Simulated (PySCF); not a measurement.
# C3H5Ga (SMILES C#[C][GaH][CH3]): HF/6-31G(d) (spherical functions)

Aim: the vertical ionisation energy of C3H5Ga at HF/6-31G* (spherical functions), from 2 runs. Input form: a Python script.

Program for the calculation: PySCF 2.14.0.

## (1) The structure to begin with

C3H5Ga: 9 atoms, total charge 0, spin state singlet. As SMILES, `C#[C][GaH][CH3]`. The coordinates come from a PBE0-D4/def2-TZVP relaxation.

Bond lengths: C1–C2 1.210 Å, C2–Ga3 1.925 Å, Ga3–C4 1.958 Å, C1–H5 1.066 Å, Ga3–H6 1.564 Å, C4–H7 1.093 Å, C4–H8 1.090 Å, C4–H9 1.094 Å. Some angles: C1–C2–Ga3 179.3°, C2–Ga3–C4 117.4°, C2–C1–H5 179.8°, C2–Ga3–H6 117.1°, C4–Ga3–H6 125.5°, Ga3–C4–H7 109.9°, Ga3–C4–H8 112.6°, Ga3–C4–H9 109.4°, H7–C4–H8 109.1°, H7–C4–H9 106.9°.

## (2) The energy at HF/6-31G(d) (spherical functions)

File job.py:

```python
# C#[C][GaH][CH3]
from pyscf import gto

system = gto.M(
    atom='''
C        1.498700       0.816800      -2.138700
C        0.950000       0.745200      -1.062800
Ga       0.068800       0.611200       0.643700
C       -1.036100      -0.972500       0.966400
H        1.983700       0.883100      -3.086100
H        0.292600       1.783100       1.655500
H       -0.451400      -1.877200       0.782100
H       -1.435200      -1.006300       1.980000
H       -1.871000      -0.983500       0.260000
''',
    spin=0,
    max_memory=1860,
    charge=0,
    verbose=4,
    basis='6-31g*',
)

mf = system.RHF()
mf.conv_tol = 1e-10
mf.kernel()
if not mf.converged:
    mf = mf.newton().run(mf.mo_coeff, mf.mo_occ)

energy = mf.e_tot
print('E(%s) = %.9f' % ('HF', energy))
```

On the command line:

```
$ OMP_NUM_THREADS=1 python job.py
```

Output:

```text
PySCF version 2.14.0

[... 67 lines left out ...]
converged SCF energy = -2039.41051834477
E(HF) = -2039.410518345
```

Wall time 2 s (1 thread of Arm Neoverse V2, shared host); peak memory 0.16 GiB.

## (3) The doublet cation at the same level

File run.py:

```python
from pyscf import gto, scf

molecule = gto.M(
    atom='''
C      2.832133     1.543528    -4.041557
C      1.795240     1.408224    -2.008401
Ga     0.130013     1.155001     1.216417
C     -1.957945    -1.837759     1.826231
H      3.748650     1.668817    -5.831884
H      0.552934     3.369571     3.128442
H     -0.853022    -3.547394     1.477955
H     -2.712135    -1.901631     3.741658
H     -3.535678    -1.858546     0.491329
''',
    charge=1,
    unit='bohr',
    verbose=4,
    basis='6-31g*',
    spin=1,
    max_memory=1860,
)

myscf = scf.UHF(molecule)
myscf.conv_tol = 1e-10
myscf.kernel()
if not myscf.converged:
    myscf = myscf.newton().run(myscf.mo_coeff, myscf.mo_occ)

e_final = myscf.e_tot
print('E(%s) = %.9f' % ('HF', e_final))
```

On the command line:

```
$ OMP_NUM_THREADS=1 python run.py
```

Output:

```text
PySCF version 2.14.0

[... 145 lines left out ...]
converged SCF energy = -2039.08752439396  <S^2> = 0.75885969  2S+1 = 2.0088401
E(HF) = -2039.087524394
```

Wall time 3 s (1 thread of Arm Neoverse V2, shared host); peak memory 0.15 GiB.

## (4) What came out

Level: HF/6-31G* (spherical functions).

| quantity | value |
| --- | --- |
| singlet C3H5Ga: total energy | -2039.41052 Eh |
| singlet C3H5Ga: dipole moment | 0.55 D |
| singlet C3H5Ga: HOMO energy | -10.21 eV |
| singlet C3H5Ga: LUMO energy | 1.36 eV |
| singlet C3H5Ga: HOMO–LUMO gap | 11.57 eV |
| doublet cation: total energy | -2039.08752 Eh |
| doublet cation: HOMO energy (highest over α and β) | -15.66 eV |
| doublet cation: LUMO energy (lowest over α and β) | -7.40 eV |
| doublet cation: ⟨S²⟩ | 0.759 |
| vertical ionisation energy (to the doublet cation) | 8.789 eV |

The vertical ionisation energy comes to 8.79 eV (203 kcal/mol). The negative HOMO energy of the first species, 10.21 eV, lies 1.42 eV above that difference. Mulliken charges (singlet C3H5Ga) run from -0.70 on C4 to +0.28 on H5; they depend strongly on the basis.
